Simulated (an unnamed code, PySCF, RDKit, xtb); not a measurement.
**C7H8OSi: which of the isomers drawn lies lowest?**

Which of a sample of isomers of C7H8OSi is the most stable in the gas at 298.15 K, and what are its properties? The sample is small against all isomers, and the most stable one of this formula need not be in it. One structure proposed beforehand is put among the starts (marked given), to see whether the search confirms or beats it.

Plan: many cheap relaxations first (GFN2-xTB), then density-functional screening, relaxation at B3LYP-D3(BJ)/def2-SVP, vibrations (at GFN2-xTB) and a final energy. The numbers are computed, not measured.

10 further runs of the same task are left out: 10 set aside as unsound or not needed.

## (1) Candidates

Isomers were drawn by moving bonds and hydrogen atoms under normal valences; this is a sample, not all of them. O–O, O–halogen and N–halogen bonds and N–N–N chains are not drawn. That gives 40 candidates, of which 4 could not be built in three dimensions.

c015 C1=C[C@@H]2C=CO[Si@@H]2C=C1; c092 C1=C/C(=C/O[C@@H]2C=[SiH]2)C1; c093 C#C/C=C/[C@H]1C=CO[SiH2]1; c119 C1=C[C@@H]2[C@@H]3[C@@H]2[Si@@H]2[C@H]3[C@H]2O1; c135 C1=CC1/C=C/O[C@@H]1C=[SiH]1; c145 C=COC1=C(C2C=C2)[SiH2]1; c166 C1=C[Si@@H]2C=CC(=CO2)C1; c170 C1=CC1/C=C\O[SiH]1C=C1; c180 C=COC1=C[Si@@H]2C=C[C@@H]12; c213 C=C1C=C(O[C@@H]2C=[SiH]2)C1; c216 C1=C[C@H]2[C@@H]1[C@@H]1C=C[Si@H]2O1; c219 C1=CO[Si@@H]2C=C[C@@H]2C=C1; c273 C1=CC2=C3C[Si@H](O1)[C@@H]3C2; c285 C=CO[C@@H]1C=C1C1=C[SiH2]1; c287 C1=C[C@@H]2C=CO[Si@H]2C=C1; c331 C1=CC2=CC[Si@H](C=C2)O1; c354 C1=C[C@@H]2[C@@H]3[C@H]2[Si@H]2[C@@H]3[C@H]2O1; c389 C=CC=C=CO[SiH]1C=C1; c433 C=COC1=C[Si@@H]2C=C[C@H]12; c442 C=COC1=C[C@@H]1C1=C[SiH2]1; c457 C1=CC1/C=C/O[SiH]1C=C1; c467 C1=CO[Si@@H]2C=C[C@H]2C=C1; c541 C1=CC1/C=C\O[C@@H]1C=[SiH]1; c618 C1=CC1/C=C\OC1=C[SiH2]1; c639 C1=CC2=C3C[Si@H](O1)[C@H]3C2; c660 C1=C[Si@@H]2OC=C3[C@H]2C[C@H]13; c674 C1=C[C@@H]2[C@@H]1[C@H]1C=C[Si@@H]2O1; c680 C1=C[C@@H]2[C@@H]3[C@H]2[C@@H]2[C@@H]3[Si@H]2O1; c710 C=COC1=C[Si@@H]1C1C=C1; c774 C1=C[C@H]2C=C[Si@@H](C=C2)O1; c784 C#C/C=C\[C@@H]1C=CO[SiH2]1; c802 C1=CC1/C=C/OC1=C[SiH2]1; c851 C1=CC1[C@@H]1O[C@H]1[SiH]1C=C1; c878 C1=CC1[C@@H]1O[C@@H]1[SiH]1C=C1; c899 C1=C/C(=C\O[C@@H]2C=[SiH]2)C1; c911 C1=C[C@H]2C=C[Si@H](C=C2)O1.

Candidates are built by distance geometry, with a force field where one applies, in up to four conformers (letters a to d).

## (2) Search with GFN2-xTB

All 73 starts are relaxed the same way. One of them, c285c (drawn by moving bonds, embedded by distance geometry and MMFF94), in full:

Contents of start.xyz:

```xyz
17
c285c
C     -0.250500     2.211459     1.246022
C     -0.482574     0.972433     1.648637
C     -2.144218     0.435902     0.010676
C     -2.819000    -0.531607    -0.848208
C     -1.788945     0.072320    -1.316579
C     -0.855488     0.332714    -2.292657
C     -0.551476     0.104806    -3.506775
O     -1.388360     0.055959     1.183761
Si     0.623255     1.136803    -2.718410
H     -0.822332     2.709404     0.515442
H      0.543522     2.807824     1.769578
H      0.085367     0.489748     2.474815
H     -2.722075     1.345810     0.116886
H     -3.582776    -1.264556    -0.960518
H     -0.908070    -0.453017    -4.394042
H      1.928279     0.446211    -2.622874
H      0.564047     2.482831    -3.319056
```

On the command line:

```
$ xtb start.xyz --gfn 2 --opt
```

The log of the run (excerpt; [...] marks lines left out):

```text
* xtb version 6.7.1
[...]
          :  # basis functions                  50          :
[...]
          :  # electrons                        46          :
[...]
          :  Hamiltonian                  GFN2-xTB          :
[...]
          :  net charge                          0          :
          :  unpaired electrons                  0          :
[...]
   *** convergence criteria satisfied after 14 iterations ***
[...]
   *** GEOMETRY OPTIMIZATION CONVERGED AFTER 48 ITERATIONS ***
[...]
   *** convergence criteria satisfied after 3 iterations ***
[...]
         ::                     SUMMARY                     ::
         :::::::::::::::::::::::::::::::::::::::::::::::::::::
         :: total energy             -24.645845125558 Eh    ::
         :: gradient norm              0.000291437108 Eh/a0 ::
         :: HOMO-LUMO gap              3.051732017233 eV    ::
         ::.................................................::
         :: SCC energy               -25.045064351363 Eh    ::
         :: -> isotropic ES            0.028055872269 Eh    ::
         :: -> anisotropic ES          0.002325436431 Eh    ::
         :: -> anisotropic XC          0.013200911342 Eh    ::
         :: -> dispersion             -0.013907714097 Eh    ::
         :: repulsion energy           0.399219225805 Eh    ::
         :: add. restraining           0.000000000000 Eh    ::
         :: total charge              -0.000000000000 e     ::
         :::::::::::::::::::::::::::::::::::::::::::::::::::::
[...]
        23        2.0000           -0.3493099              -9.5052 (HOMO)
        24                         -0.2371608              -6.4535 (LUMO)
[...]
          | TOTAL ENERGY              -24.645845125558 Eh   |
          | GRADIENT NORM               0.000291437108 Eh/α |
          | HOMO-LUMO GAP               3.051732017233 eV   |
           -------------------------------------------------
[...]
```

## (3) What the search left

73 of the 73 relaxations converged; 14 ended on a minimum already found. 59 distinct structures remain, the lowest 22 here:

```tsv
label	start	SMILES after	spin	energy (kcal/mol)	note
c015a	drawn	C1=C[C@@H]2C=CO[Si@@H]2C=C1	singlet	0.0	
c911a	given	C1=C[C@H]2C=C[Si@H](C=C2)O1	singlet	5.2	
c287a	drawn	C1=C[C@@H]2C=CO[Si@H]2C=C1	singlet	15.6	
c216a	drawn	C1=C[C@H]2[C@@H]1[C@@H]1C=C[Si@H]2O1	singlet	15.9	
c219a	drawn	C1=CO[Si@@H]2C=C[C@@H]2C=C1	singlet	20.1	
c093a	drawn	C#C/C=C/[C@H]1C=CO[SiH2]1	singlet	25.4	
c784a	drawn	C#C/C=C\[C@@H]1C=CO[SiH2]1	singlet	25.4	
c093b	drawn	C#C/C=C/[C@H]1C=CO[SiH2]1	singlet	25.6	
c784b	drawn	C#C/C=C\[C@@H]1C=CO[SiH2]1	singlet	25.9	
c331a	drawn	C1=CC2=CC[Si@H](C=C2)O1	singlet	28.3	
c660a	drawn	C1=C[Si@@H]2OC=C3[C@H]2C[C@H]13	singlet	29.7	
c166a	drawn	C1=C[Si@@H]2C=CC(=CO2)C1	singlet	30.3	
c467a	drawn	C1=CO[Si@@H]2C=C[C@H]2C=C1	singlet	32.5	
c680a	drawn	C1=C[C@@H]2[C@@H]3[C@H]2[C@@H]2[C@@H]3[Si@H]2O1	singlet	36.9	
c273a	drawn	[CH]1[CH][C]2[CH2][CH]3[C]2[CH2][SiH]3[O]1 ‡	singlet	42.4	
c331b	drawn	C1=CC2=CC[Si@H](C=C2)O1	singlet	43.3	
c674a	drawn	C1=C[C@@H]2[C@@H]1[C@H]1C=C[Si@@H]2O1	singlet	59.2	
c119a	drawn	[SiH][CH]1[CH]2[CH][CH][O][CH][CH][CH]12 ‡	singlet	59.6	bonds changed
c674b	drawn	C1=C[C@@H]2[C@@H]1[C@H]1C=C[Si@@H]2O1	singlet	62.0	
c354a	drawn	C1=C[C@@H]2[C@@H]3[C@H]2[Si@H]2[C@@H]3[C@H]2O1	singlet	70.6	
c433b	drawn	C=COC1=C[Si@@H]2C=C[C@H]12	singlet	77.0	
c433a	drawn	C=COC1=C[Si@@H]2C=C[C@H]12	singlet	77.0
```

‡ marks the bonded skeleton alone, with all bonds drawn single: no Lewis structure was assigned that passes a check against the bond lengths.

## (4) Screening with a density functional

A choice of the minima (the low ones first, few conformers of a pattern, up to a cap) and the lowest that fell apart get a single point at r2SCAN-D4/def2-SVP on the tight-binding geometry, and one at HF/STO-3G for comparison. The lowest singlets are also tried as triplets at the same geometry (label ending in t). The first, c015a:

Contents of input.yaml:

```yaml
crystal:
  periodic: [false, false, false]
  atoms:
    - symbol: C
      position_ang: [-0.936922, 2.000148, -1.298030]
    - symbol: C
      position_ang: [-2.095914, 1.360722, -1.476836]
    - symbol: C
      position_ang: [-2.309351, 0.099049, -2.245933]
    - symbol: C
      position_ang: [-2.630716, -1.046212, -1.313872]
    - symbol: C
      position_ang: [-1.802209, -2.072900, -1.385350]
    - symbol: C
      position_ang: [0.616508, 0.583987, -2.617362]
    - symbol: C
      position_ang: [0.357960, 1.641948, -1.836928]
    - symbol: O
      position_ang: [-0.760505, -2.021063, -2.266685]
    - symbol: Si
      position_ang: [-0.748885, -0.589788, -3.109361]
    - symbol: H
      position_ang: [-0.942993, 2.898468, -0.692505]
    - symbol: H
      position_ang: [-2.984808, 1.766246, -1.005803]
    - symbol: H
      position_ang: [-3.173070, 0.255924, -2.901207]
    - symbol: H
      position_ang: [-3.472574, -1.004126, -0.645719]
    - symbol: H
      position_ang: [-1.850934, -2.988134, -0.817679]
    - symbol: H
      position_ang: [-0.860986, -0.929148, -4.524514]
    - symbol: H
      position_ang: [1.625104, 0.436487, -2.975580]
    - symbol: H
      position_ang: [1.162749, 2.317683, -1.567836]
basis:
  gaussian:
    orbitals: def2-SVP
total_charge: 0
hamiltonian:
  xc: r2scan
  dispersion: d4
scf:
  lower_state_search: off
```

On the command line:

```
$ dft run input.yaml --threads 2 --pin off --max-ram 5220MiB --events-out events.jsonl --progress --plain --runs-dir runs
```

The log of the run (excerpt; [...] marks lines left out):

```text
Warning: RAYON_NUM_THREADS=2 ignored (pool sized by the plan → 2); use --threads N
Functional definition: r2SCAN
  name "r2SCAN"
[...]
1909 factors; their error is unknown
[...]
mean field -17297.78121025 eV, -635.6817346193 hartree, gradient 5.0e-6 eV, S^2 0.000000; 0 other end points of the search recorded, 0 dependent functions left out
reference -17297.78122240 eV, -635.6817350661 hartree; 36, 36 occupied and 134, 134 virtual orbitals, 1909 factors
Total energy: -17297.92838917 eV, -635.6871433451 hartree
Checks for a lower state left out: stability, starts, cluster_reference, orbital_swaps, neighbouring_geometries, increment
```

Wall time 6.9 s (2 threads of Intel Xeon Platinum 8259CL at 2.50GHz (Skylake/Cascade Lake), shared host); peak memory 0.26 GiB.

Relative energies in kcal/mol, each column from its lowest structure that stays in one piece:

```tsv
label	SMILES	spin	GFN2-xTB	HF/STO-3G	r2SCAN-D4/def2-SVP
c015a	C1=C[C@@H]2C=CO[Si@@H]2C=C1	singlet	0.0	0.0	0.0
c911a	C1=C[C@H]2C=C[Si@H](C=C2)O1	singlet	5.2	11.0	7.9
c287a	C1=C[C@@H]2C=CO[Si@H]2C=C1	singlet	15.6	35.0	19.1
c219a	C1=CO[Si@@H]2C=C[C@@H]2C=C1	singlet	20.1	36.9	19.3
c331a	C1=CC2=CC[Si@H](C=C2)O1	singlet	28.3	52.2	28.1
c216a	C1=C[C@H]2[C@@H]1[C@@H]1C=C[Si@H]2O1	singlet	15.9	19.9	29.3
c660a	C1=C[Si@@H]2OC=C3[C@H]2C[C@H]13	singlet	29.7	42.1	43.3
c784a	C#C/C=C\[C@@H]1C=CO[SiH2]1	singlet	25.4	55.9	45.5
c093a	C#C/C=C/[C@H]1C=CO[SiH2]1	singlet	25.4	57.0	46.3
c093b	C#C/C=C/[C@H]1C=CO[SiH2]1	singlet	25.6	56.0	46.7
c784b	C#C/C=C\[C@@H]1C=CO[SiH2]1	singlet	25.9	59.3	48.5
c015at	C1=C[C@@H]2C=CO[Si@@H]2C=C1	triplet	–	–	60.4
c911at	C1=C[C@H]2C=C[Si@H](C=C2)O1	triplet	–	–	90.3
```

## (5) Relaxing the best candidates

4 candidates are relaxed at B3LYP-D3(BJ)/def2-SVP (chosen among the lowest in one piece). The first, c015a:

Contents of input.yaml:

```yaml
basis:
  gaussian:
    orbitals: def2-SVP
crystal:
  periodic: [false, false, false]
  atoms:
    - {symbol: C, position_ang: [-0.936922, 2.000148, -1.298030]}
    - {symbol: C, position_ang: [-2.095914, 1.360722, -1.476836]}
    - {symbol: C, position_ang: [-2.309351, 0.099049, -2.245933]}
    - {symbol: C, position_ang: [-2.630716, -1.046212, -1.313872]}
    - {symbol: C, position_ang: [-1.802209, -2.072900, -1.385350]}
    - {symbol: C, position_ang: [0.616508, 0.583987, -2.617362]}
    - {symbol: C, position_ang: [0.357960, 1.641948, -1.836928]}
    - {symbol: O, position_ang: [-0.760505, -2.021063, -2.266685]}
    - {symbol: Si, position_ang: [-0.748885, -0.589788, -3.109361]}
    - {symbol: H, position_ang: [-0.942993, 2.898468, -0.692505]}
    - {symbol: H, position_ang: [-2.984808, 1.766246, -1.005803]}
    - {symbol: H, position_ang: [-3.173070, 0.255924, -2.901207]}
    - {symbol: H, position_ang: [-3.472574, -1.004126, -0.645719]}
    - {symbol: H, position_ang: [-1.850934, -2.988134, -0.817679]}
    - {symbol: H, position_ang: [-0.860986, -0.929148, -4.524514]}
    - {symbol: H, position_ang: [1.625104, 0.436487, -2.975580]}
    - {symbol: H, position_ang: [1.162749, 2.317683, -1.567836]}
magnetization:
  spin_polarized: false
  initial_magnetization: 0
hamiltonian:
  xc: {name: B3LYP}
  dispersion: d3bj
scf:
  lower_state_search: "off"
relax:
  f_tol: 0.006
```

On the command line:

```
$ dft run input.yaml --threads 2 --pin off --max-ram 5220MiB --events-out events.jsonl --progress --plain --runs-dir runs
```

The log of the run (excerpt; [...] marks lines left out):

```text
Warning: RAYON_NUM_THREADS=2 ignored (pool sized by the plan → 2); use --threads N
[...]
Functional definition: B3LYP
  name "B3LYP"
[...]
1918 factors; integrals over basis functions are off by at most 5.3e-4 eV
[...]
mean field -17304.45289285 eV, -635.9269144329 hartree, gradient 5.3e-6 eV, S^2 0.000000; 0 other end points of the search recorded, 0 dependent functions left out
[...]
Atom 13 at    -1.867091    -3.032394    -0.799399 Å, force    -0.000468    -0.000267    -0.000288 eV/Å
Atom 14 at    -0.827056    -0.875126    -4.538563 Å, force    -0.000163     0.000059     0.000297 eV/Å
Atom 15 at     1.654845     0.424273    -2.988183 Å, force    -0.000425     0.000042     0.000003 eV/Å
Atom 16 at     1.186723     2.318294    -1.595314 Å, force     0.000693     0.000596    -0.000258 eV/Å
Dipole moment:    -0.112874     0.282115     0.045689 e Å
Checks for a lower state left out: stability, starts, cluster_reference, orbital_swaps, neighbouring_geometries, increment
```

Run time: 92 s. Hardware: 2 threads of Intel Xeon Platinum 8259CL at 2.50GHz (Skylake/Cascade Lake), shared host; peak memory 0.55 GiB.

Energy change by step (eV): 0.0000, -0.1275, -0.1489, -0.1375, -0.1533, -0.1540, -0.1540, -0.1540, -0.1541.

After the run. Some bond lengths: C1–C2 1.348 Å, C2–C3 1.509 Å, C3–C4 1.531 Å, C4–C5 1.342 Å, C1–C7 1.469 Å, C6–C7 1.355 Å, C5–O8 1.367 Å, C3–Si9 1.909 Å, C6–Si9 1.849 Å, O8–Si9 1.721 Å, C1–H10 1.094 Å, C2–H11 1.097 Å, C3–H12 1.106 Å, C4–H13 1.092 Å, C5–H14 1.093 Å, Si9–H15 1.486 Å. Some angles: C1–C2–C3 126.3°, C2–C1–C7 126.8°, C2–C3–C4 112.4°, C2–C3–Si9 114.2°, C4–C3–Si9 99.5°, C3–C4–C5 115.8°, C4–C5–O8 119.9°, C1–C7–C6 127.0°, C7–C6–Si9 118.6°, C5–O8–Si9 109.0°.

## (6) Ranking at B3LYP-D3(BJ)/def2-SVP

```tsv
label	spin	r2SCAN-D4/def2-SVP (kcal/mol)	B3LYP-D3(BJ)/def2-SVP, relaxed (kcal/mol)	time
c015a	singlet	0.0	0.0	92 s
c911a	singlet	7.9	6.4	1.7 min
c219a	singlet	19.3	17.1	3.5 min
c287a	singlet	19.1	18.1	2.1 min
```

c015a: Some bond lengths: C1–C2 1.348 Å, C2–C3 1.509 Å, C3–C4 1.531 Å, C4–C5 1.342 Å, C1–C7 1.469 Å, C6–C7 1.355 Å, C5–O8 1.367 Å, C3–Si9 1.909 Å, C6–Si9 1.849 Å, O8–Si9 1.721 Å, C1–H10 1.094 Å, C2–H11 1.097 Å, C3–H12 1.106 Å, C4–H13 1.092 Å, C5–H14 1.093 Å, Si9–H15 1.486 Å. Some angles: C1–C2–C3 126.3°, C2–C1–C7 126.8°, C2–C3–C4 112.4°, C2–C3–Si9 114.2°, C4–C3–Si9 99.5°, C3–C4–C5 115.8°, C4–C5–O8 119.9°, C1–C7–C6 127.0°, C7–C6–Si9 118.6°, C5–O8–Si9 109.0°.

c911a: Some bond lengths: C1–C2 1.348 Å, C2–C3 1.536 Å, C3–C4 1.528 Å, C4–C5 1.346 Å, C3–C7 1.528 Å, C6–C7 1.346 Å, C1–O8 1.351 Å, C5–Si9 1.859 Å, C6–Si9 1.859 Å, O8–Si9 1.713 Å, C1–H10 1.095 Å, C2–H11 1.092 Å, C3–H12 1.098 Å, C4–H13 1.098 Å, C5–H14 1.094 Å, Si9–H15 1.480 Å. Some angles: C1–C2–C3 124.7°, C2–C1–O8 127.4°, C2–C3–C4 108.6°, C2–C3–C7 108.6°, C4–C3–C7 114.9°, C3–C4–C5 122.6°, C4–C5–Si9 111.5°, C3–C7–C6 122.6°, C7–C6–Si9 111.5°, C1–O8–Si9 124.2°.

c219a: Some bond lengths: C1–C2 1.349 Å, C3–C4 1.351 Å, C4–C5 1.543 Å, C5–C6 1.501 Å, C1–C7 1.463 Å, C6–C7 1.352 Å, C2–O8 1.353 Å, C3–Si9 1.860 Å, C5–Si9 1.905 Å, O8–Si9 1.681 Å, C1–H10 1.094 Å, C2–H11 1.096 Å, Si9–H12 1.486 Å, C3–H13 1.091 Å, C4–H14 1.099 Å, C5–H15 1.103 Å. Some angles: C1–C2–O8 127.8°, C2–C1–C7 131.7°, C3–C4–C5 109.4°, C4–C3–Si9 90.0°, C4–C5–C6 116.1°, C4–C5–Si9 82.9°, C6–C5–Si9 120.6°, C5–C6–C7 129.2°, C1–C7–C6 132.4°, C2–O8–Si9 127.1°.

c287a: Some bond lengths: C1–C2 1.359 Å, C2–C3 1.485 Å, C3–C4 1.507 Å, C4–C5 1.351 Å, C1–C7 1.474 Å, C6–C7 1.367 Å, C5–O8 1.383 Å, C3–Si9 1.864 Å, C6–Si9 1.855 Å, O8–Si9 1.721 Å, C1–H10 1.093 Å, C2–H11 1.095 Å, C3–H12 1.120 Å, C4–H13 1.092 Å, C5–H14 1.092 Å, Si9–H15 1.493 Å. Some angles: C1–C2–C3 118.0°, C2–C1–C7 125.1°, C2–C3–C4 132.2°, C2–C3–Si9 112.7°, C4–C3–Si9 100.4°, C3–C4–C5 111.0°, C4–C5–O8 119.1°, C1–C7–C6 128.7°, C7–C6–Si9 112.3°, C5–O8–Si9 105.9°.

## (7) Are they minima? Harmonic frequencies

The lowest few in one piece go on as finalists (c287a drops out). In this search the thermal terms come from GFN2-xTB at its own nearest minimum. The first, c015a:

Contents of start.xyz:

```xyz
17
c015a
C     -0.939567     2.029886    -1.297345
C     -2.114573     1.390445    -1.466998
C     -2.330252     0.108612    -2.232834
C     -2.646350    -1.073443    -1.312927
C     -1.796271    -2.110142    -1.382352
C      0.628027     0.566763    -2.635653
C      0.363000     1.640523    -1.852842
O     -0.739428    -2.068012    -2.248166
Si    -0.762301    -0.565722    -3.086780
H     -0.937652     2.941360    -0.692128
H     -3.002646     1.817895    -0.985472
H     -3.174539     0.261887    -2.931137
H     -3.502414    -1.065808    -0.635107
H     -1.867091    -3.032394    -0.799399
H     -0.827056    -0.875126    -4.538563
H      1.654845     0.424273    -2.988183
H      1.186723     2.318294    -1.595314
```

On the command line:

```
$ xtb start.xyz --gfn 2 --ohess tight
```

The log of the run (excerpt; [...] marks lines left out):

```text
[...]
         ::                     SUMMARY                     ::
         :::::::::::::::::::::::::::::::::::::::::::::::::::::
         :: total energy             -24.827434733806 Eh    ::
         :: gradient norm              0.000161449687 Eh/a0 ::
         :: HOMO-LUMO gap              3.042101975068 eV    ::
         ::.................................................::
         :: SCC energy               -25.208748427430 Eh    ::
         :: -> isotropic ES            0.036100993119 Eh    ::
         :: -> anisotropic ES          0.004143849428 Eh    ::
         :: -> anisotropic XC          0.010252463171 Eh    ::
         :: -> dispersion             -0.015464356281 Eh    ::
         :: repulsion energy           0.381313693624 Eh    ::
         :: add. restraining           0.000000000000 Eh    ::
         :: total charge               0.000000000000 e     ::
         :::::::::::::::::::::::::::::::::::::::::::::::::::::
[...]
          | TOTAL ENERGY              -24.827434733812 Eh   |
          | TOTAL ENTHALPY            -24.691749290700 Eh   |
          | TOTAL FREE ENERGY         -24.733412965483 Eh   |
          | GRADIENT NORM               0.000161585254 Eh/α |
[...]
```

## (8) Thermal terms of the finalists

As xtb prints them, at 298.15 K, with its own treatment of low modes:

```tsv
label	SMILES	spin	lowest mode (cm⁻¹)	zero-point (kcal/mol)	G − E (kcal/mol)
c015a	C1=C[C@@H]2C=CO[Si@@H]2C=C1	singlet	82	79.5	59.0
c911a	C1=C[C@H]2C=C[Si@H](C=C2)O1	singlet	175	79.8	59.8
c219a	C1=CO[Si@@H]2C=C[C@@H]2C=C1	singlet	50	79.2	58.3
```

## (9) Last filter: a higher level

Single points at CCSD(T)/def2-SVP + MP2/def2-TZVPP - MP2/def2-SVP on the refined geometries decide the order.

c015a, CCSD(T)/def2-SVP:

Contents of input.yaml:

```yaml
crystal:
  periodic: [false, false, false]
  atoms:
    - {symbol: C, position_ang: [-0.939567, 2.029886, -1.297345]}
    - {symbol: C, position_ang: [-2.114573, 1.390445, -1.466998]}
    - {symbol: C, position_ang: [-2.330252, 0.108612, -2.232834]}
    - {symbol: C, position_ang: [-2.646350, -1.073443, -1.312927]}
    - {symbol: C, position_ang: [-1.796271, -2.110142, -1.382352]}
    - {symbol: C, position_ang: [0.628027, 0.566763, -2.635653]}
    - {symbol: C, position_ang: [0.363000, 1.640523, -1.852842]}
    - {symbol: O, position_ang: [-0.739428, -2.068012, -2.248166]}
    - {symbol: Si, position_ang: [-0.762301, -0.565722, -3.086780]}
    - {symbol: H, position_ang: [-0.937652, 2.941360, -0.692128]}
    - {symbol: H, position_ang: [-3.002646, 1.817895, -0.985472]}
    - {symbol: H, position_ang: [-3.174539, 0.261887, -2.931137]}
    - {symbol: H, position_ang: [-3.502414, -1.065808, -0.635107]}
    - {symbol: H, position_ang: [-1.867091, -3.032394, -0.799399]}
    - {symbol: H, position_ang: [-0.827056, -0.875126, -4.538563]}
    - {symbol: H, position_ang: [1.654845, 0.424273, -2.988183]}
    - {symbol: H, position_ang: [1.186723, 2.318294, -1.595314]}
basis:
  gaussian:
    orbitals: def2-SVP
magnetization:
  spin_polarized: false
  initial_magnetization: 0
correlation:
  method: ccsd_t
  frozen_orbitals: {H: 0, Si: 5, O: 1, C: 1}
```

On the command line:

```
$ dft run input.yaml --threads 2 --pin off --max-ram 5220MiB --events-out events.jsonl --progress --plain --runs-dir runs
```

The log of the run (excerpt; [...] marks lines left out):

```text
Warning: RAYON_NUM_THREADS=2 ignored (pool sized by the plan → 2); use --threads N
Functional definition: HF
  name "HF"
[...]
1734 factors; integrals over basis functions are off by at most 1.3e-3 eV
[...]
mean field -17229.33924897 eV, -633.1665389339 hartree, gradient 2.4e-6 eV, S^2 0.000000; 0 other end points of the search recorded, 0 dependent functions left out; unrestricted orbitals would lower it
13 core orbitals not correlated: weight in the atoms' cores, before any rotation towards them, 1.000 or more for the frozen orbitals, at most 0.000 for the correlated occupied ones
reference -17229.33924897 eV, -633.1665389339 hartree; 23, 23 occupied and 134, 134 virtual orbitals, 1734 factors
second order -32.15100655 eV of doubles, -0.00000000 eV of singles
cycle   1  -32.81548640 eV  change   -6.6e-1 eV  update   1.4e-1
[...]
cycle  10  -33.97575673 eV  change    1.2e-5 eV  update   2.5e-5
perturbative correction -1.37086808 eV, -0.0503784729 hartree
Total energy: -17264.68587378 eV, -634.4655034371 hartree
```

It took 1.9 min on 2 threads of Intel Xeon Platinum 8259CL at 2.50GHz (Skylake/Cascade Lake), shared host; peak memory 2.1 GiB.

(Part 1 of 2 ends here.)
